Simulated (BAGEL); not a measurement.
**B3LYP/6-31G(d) (density fitting with qzvpp-jkfit, spherical functions) run of CH4S2Si (SMILES CS[Si]S)**

Aim: the energy change on altering one bond length of CH4S2Si at B3LYP/6-31G* (density fitting with qzvpp-jkfit, spherical functions), from 2 runs. 

Program for the calculation: BAGEL 1.2.2.

2 further runs of the same task are left out: 2 set aside as unsound or not needed.

## 1. The structure to begin with

CH4S2Si: 8 atoms, total charge 0, spin state singlet. SMILES: `CS[Si]S`. The shape is that of a PBE0-D4/def2-TZVP optimisation. This is a higher conformer, about 8 kJ/mol above the lowest found by a separate search.

Bond lengths: C1–S2 1.808 Å, S2–Si3 2.128 Å, Si3–S4 2.147 Å, C1–H5 1.090 Å, C1–H6 1.090 Å, C1–H7 1.090 Å, S4–H8 1.344 Å. Angles: C1–S2–Si3 113.2°, S2–Si3–S4 106.0°, S2–C1–H5 106.8°, S2–C1–H6 110.9°, S2–C1–H7 110.9°, Si3–S4–H8 102.9°, H5–C1–H6 108.8°, H5–C1–H7 108.8°, H6–C1–H7 110.5°.

## 2. A single-point energy at B3LYP/6-31G(d) (density fitting with qzvpp-jkfit, spherical functions)

job.json

```json
{ "bagel" : [

{
  "title" : "molecule",
  "basis" : "6-31gs.json",
  "df_basis" : "qzvpp-jkfit",
  "angstrom" : true,
  "geometry" : [
    { "atom" : "C", "xyz" : [      -0.071800,       1.051200,      -0.291200 ] },
    { "atom" : "S", "xyz" : [       0.162900,       0.625600,       1.450300 ] },
    { "atom" : "Si", "xyz" : [       0.299000,      -1.470800,       1.791100 ] },
    { "atom" : "S", "xyz" : [       0.104000,      -2.397700,      -0.136100 ] },
    { "atom" : "H", "xyz" : [      -0.129800,       2.138200,      -0.344500 ] },
    { "atom" : "H", "xyz" : [      -1.002100,       0.630000,      -0.672400 ] },
    { "atom" : "H", "xyz" : [       0.773400,       0.714000,      -0.891300 ] },
    { "atom" : "H", "xyz" : [      -0.043300,      -1.347400,      -0.961600 ] }
  ]
},

{ "title" : "ks", "xc_func" : "b3lyp" },

{ "title" : "print", "file" : "orbitals.molden", "orbitals" : true }

]}
```

The basis set 6-31G* is read from a file made from the Basis Set Exchange's data (not shown).

Launch:

```sh
$ BAGEL_NUM_THREADS=1 BAGEL job.json > job.out
```

The program printed:

```text
* using 1 threads per process

  ===============================================================
  ===============================================================

  *** Geometry ***

  { "atom" : "C", "xyz" : [     -0.135682,      1.986480,     -0.550288 ] },
  { "atom" : "S", "xyz" : [      0.307836,      1.182213,      2.740670 ] },
  { "atom" : "Si", "xyz" : [      0.565028,     -2.779409,      3.384688 ] },
  { "atom" : "S", "xyz" : [      0.196532,     -4.530996,     -0.257192 ] },
  { "atom" : "H", "xyz" : [     -0.245286,      4.040612,     -0.651011 ] },
  { "atom" : "H", "xyz" : [     -1.893695,      1.190527,     -1.270652 ] },
  { "atom" : "H", "xyz" : [      1.461514,      1.349264,     -1.684313 ] },
  { "atom" : "H", "xyz" : [     -0.081825,     -2.546217,     -1.817161 ] },

  Number of auxiliary basis functions:      531

  Since a DF basis is specified, we compute 2- and 3-index integrals:
    o Being stored without compression. Storage requirement is 0.025 GB

  Number of basis functions:       76
  Number of electrons      :       56

    * METHOD: MOLECULE                             0.43

  *** Kohn-Sham DFT ***

    * Removing 14524 points whose weight is below 1.00e-10
    * Grid points: 104724

  === Nuclear Repulsion ===
   253.6936813559

       - DIIS with orbital gradients will be used.

  === KS iteration (b3lyp / 6-31gs.json) ===
      0      -1094.21017473          0.12222763           0.44
      1      -1070.80350572          0.14975904           0.48
      2      -1093.13784943          0.12476837           0.54
      3      -1108.27759079          0.16459356           0.56
      4      -1123.36290155          0.05522517           0.58
      5      -1121.32052541          0.06894090           0.60
      6      -1126.31731804          0.01048672           0.58
      7      -1126.30093829          0.01087216           0.59
      8      -1126.40262370          0.00087718           0.58
      9      -1126.40303977          0.00051017           0.38
     10      -1126.40327879          0.00007773           0.33
     11      -1126.40328285          0.00003045           0.39
     12      -1126.40328359          0.00000715           0.58
     13      -1126.40328362          0.00000142           0.50
     14      -1126.40328362          0.00000075           0.42
     15      -1126.40328362          0.00000025           0.40
     16      -1126.40328362          0.00000007           0.41
     17      -1126.40328362          0.00000004           0.38
     18      -1126.40328362          0.00000001           0.34
     19      -1126.40328362          0.00000001           0.48
    * SCF iteration converged.

    * Permanent dipole moment:
           (    0.131248,    -0.653414,     0.826450) a.u.

    * METHOD: KS                                  10.25

    * METHOD: PRINT                                0.01

  ===============================================================
```

It took 11 s on 1 thread of Intel Xeon 6975P-C (Granite Rapids), shared host; peak memory 0.43 GiB.

## 3. The distorted shape

input.json

```json
{ "bagel" : [

{
  "title" : "molecule",
  "basis" : "6-31gs.json",
  "df_basis" : "qzvpp-jkfit",
  "angstrom" : true,
  "geometry" : [
    { "atom" : "C", "xyz" : [       0.393388,       1.261817,      -0.100585 ] },
    { "atom" : "S", "xyz" : [       0.628088,       0.836217,       1.640915 ] },
    { "atom" : "Si", "xyz" : [       0.764188,      -1.260183,       1.981715 ] },
    { "atom" : "S", "xyz" : [       0.569188,      -2.187083,       0.054515 ] },
    { "atom" : "H", "xyz" : [       0.335388,       2.348817,      -0.153885 ] },
    { "atom" : "H", "xyz" : [      -1.002100,       0.630000,      -0.672400 ] },
    { "atom" : "H", "xyz" : [       1.238588,       0.924617,      -0.700685 ] },
    { "atom" : "H", "xyz" : [       0.421888,      -1.136783,      -0.770985 ] }
  ]
},

{ "title" : "ks", "xc_func" : "b3lyp" },

{ "title" : "print", "file" : "orbitals.molden", "orbitals" : true }

]}
```

The basis set 6-31G* is read from a file made from the Basis Set Exchange's data (not shown).

Launch:

```sh
$ BAGEL_NUM_THREADS=1 BAGEL input.json > input.out
```

The program printed:

```text
* using 1 threads per process

  ===============================================================
  ===============================================================

  *** Geometry ***

  { "atom" : "C", "xyz" : [      0.743396,      2.384489,     -0.190078 ] },
  { "atom" : "S", "xyz" : [      1.186914,      1.580221,      3.100880 ] },
  { "atom" : "Si", "xyz" : [      1.444106,     -2.381401,      3.744899 ] },
  { "atom" : "S", "xyz" : [      1.075609,     -4.132988,      0.103018 ] },
  { "atom" : "H", "xyz" : [      0.633791,      4.438621,     -0.290801 ] },
  { "atom" : "H", "xyz" : [     -1.893695,      1.190527,     -1.270652 ] },
  { "atom" : "H", "xyz" : [      2.340592,      1.747273,     -1.324103 ] },
  { "atom" : "H", "xyz" : [      0.797253,     -2.148209,     -1.456950 ] },

  Number of auxiliary basis functions:      531

  Since a DF basis is specified, we compute 2- and 3-index integrals:
    o Being stored without compression. Storage requirement is 0.025 GB

  Number of basis functions:       76
  Number of electrons      :       56

    * METHOD: MOLECULE                             0.43

  *** Kohn-Sham DFT ***

    * Removing 13943 points whose weight is below 1.00e-10
    * Grid points: 105305

  === Nuclear Repulsion ===
   251.9259096777

       - DIIS with orbital gradients will be used.

  === KS iteration (b3lyp / 6-31gs.json) ===
      0      -1094.70783226          0.12044977           0.50
      1      -1074.87290025          0.14580185           0.40
      2      -1095.32444463          0.12558219           0.37
      3      -1118.01237543          0.11224603           0.49
      4      -1125.48070453          0.03258807           0.55
      5      -1124.46259156          0.04700543           0.56
      6      -1126.28707585          0.00790964           0.57
      7      -1126.29943848          0.00679973           0.58
      8      -1126.32977455          0.00114634           0.53
      9      -1126.33055346          0.00037903           0.49
     10      -1126.33067232          0.00006807           0.52
     11      -1126.33067476          0.00004052           0.55
     12      -1126.33067609          0.00000665           0.45
     13      -1126.33067613          0.00000178           0.58
     14      -1126.33067613          0.00000037           0.58
     15      -1126.33067613          0.00000018           0.62
     16      -1126.33067613          0.00000009           0.61
     17      -1126.33067613          0.00000002           0.56
     18      -1126.33067613          0.00000002           0.35
     19      -1126.33067613          0.00000000           0.40
    * SCF iteration converged.

    * Permanent dipole moment:
           (   -0.035809,    -0.646097,     0.682908) a.u.

    * METHOD: KS                                  11.02

    * METHOD: PRINT                                0.01

  ===============================================================
```

It took 12 s on 1 thread of Intel Xeon 6975P-C (Granite Rapids), shared host; peak memory 0.43 GiB.

## 4. What came out

Level: B3LYP/6-31G* (density fitting with qzvpp-jkfit, spherical functions).

| quantity | value |
| --- | --- |
| first shape: total energy | -1126.40328 Eh |
| first shape: dipole moment | 2.70 D |
| first shape: HOMO energy | -6.81 eV |
| first shape: LUMO energy | -2.12 eV |
| first shape: HOMO–LUMO gap | 4.69 eV |
| distorted shape: total energy | -1126.33068 Eh |
| distorted shape: dipole moment | 2.39 D |
| distorted shape: HOMO energy | -6.87 eV |
| distorted shape: LUMO energy | -2.25 eV |
| distorted shape: HOMO–LUMO gap | 4.62 eV |
| energy change with the C1–H6 bond stretched from 1.090 to 1.635 Å | 1.976 eV |

**Reading.** With the C1–H6 bond stretched from 1.090 to 1.635 Å the energy rises by 1.98 eV (46 kcal/mol). The first shape isn't relaxed at this level, so the change isn't measured from a minimum.
